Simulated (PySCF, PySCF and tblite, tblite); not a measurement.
# C3H11NOSi2: a path driven as rotation about a bond, and NMR exchange

How fast is rotation about a bond in C3H11NOSi2 (`C/C(=C\[SiH2]N)O[SiH3]`), and when do the exchanging lines merge?

Programs: PySCF 2.14.0 with density-fitted response routines of our own, and tblite 0.8.0. All values are computed, except where a source is named. Atoms count from 0 throughout.

### 1 The starting structure

18 atoms, charge 0, multiplicity 1; geometry from: force field or distance geometry start.

Bonds of the start (Å): C0–C1 1.52, C0–H7 1.09, C0–H8 1.09, C0–H9 1.10, C1–C2 1.32, C1–O5 1.39, C2–H10 1.09, C2–Si3 1.82, N4–H13 1.01, N4–H14 1.02, O5–Si6 1.67, Si3–H11 1.48, Si3–H12 1.47, Si3–N4 1.71, Si6–H15 1.48, Si6–H16 1.49, Si6–H17 1.49.

### 2 GFN2-xTB relaxation, start minimum

The job: settings as JSON, then the geometry in Å.

```
{"job": {"xc": "GFN2-xTB", "basis": "xTB", "kind": "relax"}, "charge": 0, "multiplicity": 1}
C      0.685600    -1.423500    -0.257500
C      0.625300     0.080900    -0.459500
C     -0.458900     0.792700    -0.730500
Si    -2.207300     0.295200    -0.873600
N     -2.687400    -0.432900     0.602100
O      1.852000     0.739200    -0.469000
Si     2.830100     0.784200     0.884300
H     -0.187400    -1.925500    -0.674500
H      1.559900    -1.843700    -0.758800
H      0.728000    -1.672400     0.811800
H     -0.348000     1.857700    -0.916000
H     -2.436900    -0.702300    -1.937300
H     -3.093600     1.459400    -1.029000
H     -3.674300    -0.645200     0.542900
H     -2.583000     0.254000     1.347500
H      4.037700     1.594000     0.618400
H      3.253300    -0.592100     1.259400
H      2.096000     1.386600     2.027700
```

Run with:

```sh
$ OMP_NUM_THREADS=1 python ens_run.py task.json out
```

This one command runs the whole study; its stages follow in the order run.

Output:

```text
step      E/eV     max force
  0    -612.66161    1.403
  1    -612.74315    0.958
  2    -612.81707    0.606
  3    -612.85961    0.579
  4    -612.90391    0.533
  5    -612.93648    0.558
  6    -612.96945    0.372
  7    -612.98851    0.350
  8    -613.00064    0.221
  9    -613.00937    0.232
 10    -613.01961    0.355
 11    -613.03140    0.386
 12    -613.03961    0.188
 13    -613.04321    0.137
 14    -613.04616    0.178
 15    -613.04981    0.276
 16    -613.05294    0.234
 17    -613.05483    0.116
 18    -613.05595    0.108
 19    -613.05714    0.128
 20    -613.05883    0.183
 21    -613.06070    0.150
 22    -613.06234    0.095
 23    -613.06387    0.095
 24    -613.06567    0.166
 25    -613.06766    0.184
 26    -613.06944    0.115
 27    -613.07081    0.073
 28    -613.07190    0.094
 29    -613.07291    0.126
 30    -613.07382    0.091
 31    -613.07447    0.059
 32    -613.07492    0.050
 33    -613.07531    0.073
 34    -613.07568    0.066
 35    -613.07599    0.041
 36    -613.07623    0.035
 37    -613.07641    0.035
 38    -613.07656    0.036
 39    -613.07671    0.026
 40    -613.07686    0.031
 41    -613.07703    0.034
 42    -613.07722    0.039
 43    -613.07744    0.042
 44    -613.07771    0.041
 45    -613.07808    0.049
 46    -613.07857    0.074
 47    -613.07920    0.088
 48    -613.07992    0.082
 49    -613.08060    0.060
 50    -613.08114    0.052
 51    -613.08159    0.057
 52    -613.08210    0.063
 53    -613.08277    0.066
 54    -613.08351    0.079
 55    -613.08424    0.076
 56    -613.08498    0.080
 57    -613.08580    0.078
 58    -613.08678    0.091
 59    -613.08776    0.082
 60    -613.08837    0.054
 61    -613.08857    0.043
 62    -613.08878    0.040
 63    -613.08892    0.035
 64    -613.08926    0.026
 65    -613.08942    0.032
 66    -613.08961    0.033
 67    -613.08976    0.033
 68    -613.08994    0.031
 69    -613.09014    0.031
 70    -613.09035    0.032
 71    -613.09056    0.039
 72    -613.09082    0.046
 73    -613.09120    0.059
 74    -613.09176    0.062
 75    -613.09241    0.066
 76    -613.09306    0.072
 77    -613.09373    0.073
 78    -613.09456    0.072
 79    -613.09548    0.087
 80    -613.09624    0.072
 81    -613.09686    0.077
 82    -613.09740    0.040
 83    -613.09789    0.063
 84    -613.09825    0.050
 85    -613.09861    0.038
 86    -613.09900    0.044
 87    -613.09927    0.045
 88    -613.09967    0.034
 89    -613.09986    0.029
 90    -613.10002    0.031
 91    -613.10023    0.039
 92    -613.10056    0.057
 93    -613.10096    0.050
 94    -613.10135    0.044
 95    -613.10173    0.045
 96    -613.10214    0.050
 97    -613.10256    0.059
 98    -613.10289    0.043
 99    -613.10317    0.052
100    -613.10342    0.038
101    -613.10370    0.048
102    -613.10394    0.039
103    -613.10414    0.037
104    -613.10432    0.033
105    -613.10451    0.031
106    -613.10468    0.027
107    -613.10487    0.036
108    -613.10509    0.035
109    -613.10538    0.050
110    -613.10573    0.049
111    -613.10605    0.049
112    -613.10636    0.043
113    -613.10666    0.048
114    -613.10703    0.054
115    -613.10739    0.045
116    -613.10775    0.055
117    -613.10811    0.055
118    -613.10853    0.058
119    -613.10891    0.058
120    -613.10926    0.043
121    -613.10954    0.039
122    -613.10983    0.048
123    -613.11007    0.034
124    -613.11032    0.036
125    -613.11058    0.039
126    -613.11087    0.038
127    -613.11112    0.033
128    -613.11134    0.039
129    -613.11154    0.040
130    -613.11176    0.033
131    -613.11205    0.038
132    -613.11228    0.027
133    -613.11241    0.025
134    -613.11259    0.025
135    -613.11275    0.028
136    -613.11295    0.030
137    -613.11309    0.021
138    -613.11318    0.027
139    -613.11323    0.020
140    -613.11329    0.018
141    -613.11335    0.015
142    -613.11341    0.012
143    -613.11344    0.013
144    -613.11346    0.013
145    -613.11348    0.011
146    -613.11351    0.012
147    -613.11353    0.012
148    -613.11356    0.016
149    -613.11360    0.020
150    -613.11366    0.024
151    -613.11374    0.026
152    -613.11385    0.028
153    -613.11401    0.031
154    -613.11418    0.026
155    -613.11431    0.026
156    -613.11441    0.018
157    -613.11448    0.016
158    -613.11458    0.023
159    -613.11469    0.032
160    -613.11481    0.034
161    -613.11490    0.024
162    -613.11497    0.014
163    -613.11502    0.016
164    -613.11506    0.017
165    -613.11509    0.015
166    -613.11512    0.009
167    -613.11515    0.012
168    -613.11517    0.011
169    -613.11519    0.010
170    -613.11522    0.010
171    -613.11524    0.012
172    -613.11527    0.015
173    -613.11531    0.015
174    -613.11535    0.019
175    -613.11539    0.021
176    -613.11545    0.019
177    -613.11551    0.020
178    -613.11558    0.019
179    -613.11565    0.023
180    -613.11574    0.026
181    -613.11582    0.033
182    -613.11595    0.026
183    -613.11607    0.019
184    -613.11613    0.016
185    -613.11619    0.018
186    -613.11626    0.021
187    -613.11634    0.020
188    -613.11641    0.017
189    -613.11642    0.029
190    -613.11650    0.019
191    -613.11654    0.016
192    -613.11662    0.016
193    -613.11665    0.014
194    -613.11669    0.012
195    -613.11671    0.016
196    -613.11673    0.014
197    -613.11675    0.012
198    -613.11677    0.010
199    -613.11681    0.007
200    -613.11682    0.007
201    -613.11684    0.008
202    -613.11685    0.008
203    -613.11688    0.009
204    -613.11690    0.012
205    -613.11694    0.013
206    -613.11698    0.014
207    -613.11701    0.015
208    -613.11704    0.018
209    -613.11707    0.011
210    -613.11709    0.010
211    -613.11713    0.007
212    -613.11715    0.009
213    -613.11716    0.009
214    -613.11718    0.008
215    -613.11720    0.007
216    -613.11722    0.007
217    -613.11723    0.007
218    -613.11724    0.006
219    -613.11725    0.008
220    -613.11726    0.007
221    -613.11727    0.007
222    -613.11728    0.006
223    -613.11728    0.005
224    -613.11729    0.007
225    -613.11730    0.009
226    -613.11731    0.007
227    -613.11732    0.005
228    -613.11732    0.005
229    -613.11732    0.004
230    -613.11733    0.005
231    -613.11733    0.004
232    -613.11733    0.006
233    -613.11734    0.007
234    -613.11734    0.007
235    -613.11734    0.005
236    -613.11735    0.004
237    -613.11735    0.004
238    -613.11735    0.003
239    -613.11735    0.004
240    -613.11735    0.003
```

It took 1.6 s on 1 thread of Intel Xeon Platinum 8488C, shared host.

Relaxing gained 0.456 eV and moved the atoms by 0.68 Å on average (rms).

### 3 Relaxed scan, rotation

The job: settings as JSON, then the geometry in Å.

```
{"job": {"xc": "GFN2-xTB", "basis": "xTB", "coordinate": [["t", [0, 1, 5, 6], 0.5], ["t", [2, 1, 5, 6], 0.5]], "kind": "drive"}, "charge": 0, "multiplicity": 1}
C      0.471200    -1.139887     0.299428
C      0.487379     0.291383    -0.127813
C     -0.532359     0.939493    -0.687069
Si    -2.211923     0.240244    -1.120822
N     -2.850926    -0.528650     0.291224
O      1.651198     0.960684     0.081535
Si     3.100090     0.609793     0.710842
H     -0.507710    -1.575247     0.135902
H      1.219881    -1.696686    -0.263664
H      0.728871    -1.209548     1.355850
H     -0.348156     1.972878    -0.949753
H     -2.166765    -0.833704    -2.120090
H     -3.022177     1.354763    -1.643897
H     -3.754734    -0.968796     0.223634
H     -2.781327    -0.040898     1.170598
H      3.764449     1.890639     0.530858
H      3.753707    -0.480667    -0.019036
H      2.990543     0.220523     2.120616
```

Output:

```text
point  coordinate     E/eV
  0    104.500     -613.11205
  1    119.400     -613.10572
  2    134.400     -613.09595
  3    149.300     -613.07537
  4    164.400     -613.06239
  5    179.500     -613.04977
  6    194.600     -613.04633
  7    209.700     -613.05573
  8    224.800     -613.07743
  9    239.700     -613.10038
 10    254.700     -613.12261
 11    269.500     -613.12569
```

It took 3.6 s on 1 thread of Intel Xeon Platinum 8488C, shared host.

The highest point is number 6, 1.5 kcal/mol above the first.

### 4 Nudged elastic band, leg 1

Changed since step 3:

```diff
@@ -1,2 +1,2 @@
-{"job": {"xc": "GFN2-xTB", "basis": "xTB", "coordinate": [["t", [0, 1, 5, 6], 0.5], ["t", [2, 1, 5, 6], 0.5]], "kind": "drive"}, "charge": 0, "multiplicity": 1}
+{"job": {"xc": "GFN2-xTB", "basis": "xTB", "kind": "neb"}, "charge": 0, "multiplicity": 1}
 C      0.471200    -1.139887     0.299428
```

Output:

```text
image   E - E0 / eV
  0       0.0000
  1       0.0118
  2       0.0398
  3       0.0668
  4       0.0493
  5      -0.0073
  6      -0.0192
```

Run time: 1.2 s. Hardware: 1 thread of Intel Xeon Platinum 8488C, shared host; peak memory 0.2 GiB.

The highest point is number 3, 1.5 kcal/mol above the first.

### 5 Saddle search, leg 1

The job: settings as JSON, then the geometry in Å.

```
{"job": {"xc": "GFN2-xTB", "basis": "xTB", "kind": "saddle"}, "charge": 0, "multiplicity": 1}
C      0.204147    -1.244796     0.844685
C      0.438617     0.133711     0.314737
C     -0.358835     0.797114    -0.514937
Si    -1.985575     0.216447    -1.232893
N     -2.920988    -0.481263     0.043679
O      1.581656     0.717685     0.772527
Si     3.133728     0.776435     0.333100
H     -0.770766    -1.610295     0.542325
H      0.974745    -1.911215     0.457559
H      0.282636    -1.242163     1.931810
H     -0.013218     1.776660    -0.819434
H     -1.839048    -0.876025    -2.200080
H     -2.605959     1.374991    -1.898644
H     -3.826724    -0.861070    -0.180956
H     -2.971040     0.007330     0.923023
H      3.514102     2.130011     0.716675
H      3.273959     0.536241    -1.104190
H      3.888561    -0.239800     1.071014
```

Output:

```text
step      E/eV     max force
  0    -613.05052   0.0471
  1    -613.05099   0.0453
  2    -613.05048   0.1254
  3    -613.05110   0.0258
  4    -613.05127   0.0384
  5    -613.05181   0.0432
  6    -613.05258   0.0359
  7    -613.05434   0.0687
  8    -613.05321   0.0197
  9    -613.05434   0.0265
 10    -613.05567   0.0245
 11    -613.05777   0.0239
 12    -613.06039   0.0675
 13    -613.05889   0.0155
 14    -613.06040   0.0255
 15    -613.06184   0.0414
 16    -613.06341   0.0260
 17    -613.06543   0.0530
 18    -613.06431   0.0160
 19    -613.06551   0.0186
 20    -613.06665   0.0215
 21    -613.06777   0.0163
 22    -613.06920   0.0290
 23    -613.07056   0.0401
 24    -613.07190   0.0445
 25    -613.07322   0.0456
 26    -613.07446   0.0297
 27    -613.07582   0.0697
 28    -613.07506   0.0214
 29    -613.07592   0.0294
 30    -613.07669   0.0313
 31    -613.07742   0.0195
 32    -613.07818   0.0322
 33    -613.07904   0.0286
 34    -613.07998   0.0366
 35    -613.08063   0.0657
 36    -613.08143   0.0375
 37    -613.08169   0.0301
 38    -613.08189   0.0266
 39    -613.08189   0.0625
 40    -613.08203   0.0313
 41    -613.08209   0.0090
 42    -613.08209   0.0136
 43    -613.08210   0.0030
lowest wavenumbers (cm-1): -109.9 22.4 49.2 95.7 110.0 120.7
```

Wall time 14 s (1 thread of Intel Xeon Platinum 8488C, shared host); peak memory 0.2 GiB.

Point group C1; 1 imaginary mode, 110i cm⁻¹, carried by H15, H17, H16, O5. It was not shown to link both ends.

### 6 Saddle search, leg 1

The job: settings as JSON, then the geometry in Å.

```
{"job": {"xc": "GFN2-xTB", "basis": "xTB", "kind": "saddle"}, "charge": 0, "multiplicity": 1}
C      0.154051    -1.301065     0.891970
C      0.451994     0.057777     0.344536
C     -0.308826     0.742932    -0.501985
Si    -1.946925     0.218516    -1.238748
N     -2.917421    -0.453689     0.026290
O      1.616655     0.578234     0.819872
Si     3.120158     0.834426     0.292854
H     -0.831959    -1.631466     0.586946
H      0.908719    -2.003565     0.537559
H      0.213042    -1.276146     1.979001
H      0.076254     1.705754    -0.811725
H     -1.833705    -0.862602    -2.224050
H     -2.516032     1.409732    -1.895536
H     -3.831934    -0.805620    -0.208539
H     -2.969387     0.052985     0.896370
H      3.407186     2.204913     0.701033
H      3.219984     0.666264    -1.157450
H      3.988147    -0.137381     0.961602
```

Output:

```text
step      E/eV     max force
  0    -613.04633   0.0267
  1    -613.04995   0.0417
  2    -613.05227   0.1040
  3    -613.05130   0.0222
  4    -613.05309   0.0342
  5    -613.05476   0.0451
  6    -613.05664   0.0324
  7    -613.05911   0.0587
  8    -613.06138   0.0810
  9    -613.06379   0.0902
 10    -613.06553   0.1448
 11    -613.06874   0.0701
 12    -613.07123   0.1149
 13    -613.07278   0.1412
 14    -613.07517   0.1187
 15    -613.07580   0.1889
 16    -613.08034   0.0616
 17    -613.08203   0.1309
 18    -613.08133   0.0323
 19    -613.08187   0.0465
 20    -613.08289   0.0370
 21    -613.08195   0.0654
 22    -613.08071   0.1308
 23    -613.08174   0.0360
 24    -613.08141   0.0525
 25    -613.08131   0.0632
 26    -613.08150   0.0437
 27    -613.08180   0.0467
 28    -613.08196   0.0165
 29    -613.08197   0.0465
 30    -613.08203   0.0101
 31    -613.08209   0.0147
 32    -613.08210   0.0014
lowest wavenumbers (cm-1): -110.5 22.4 49.3 95.8 109.9 120.9
```

Wall time 11 s (1 thread of Intel Xeon Platinum 8488C, shared host); peak memory 0.2 GiB.

Point group C1; 1 imaginary mode, 110i cm⁻¹, carried by H15, H17, H16, O5. It was not shown to link both ends.

[end of part 1 of 3]
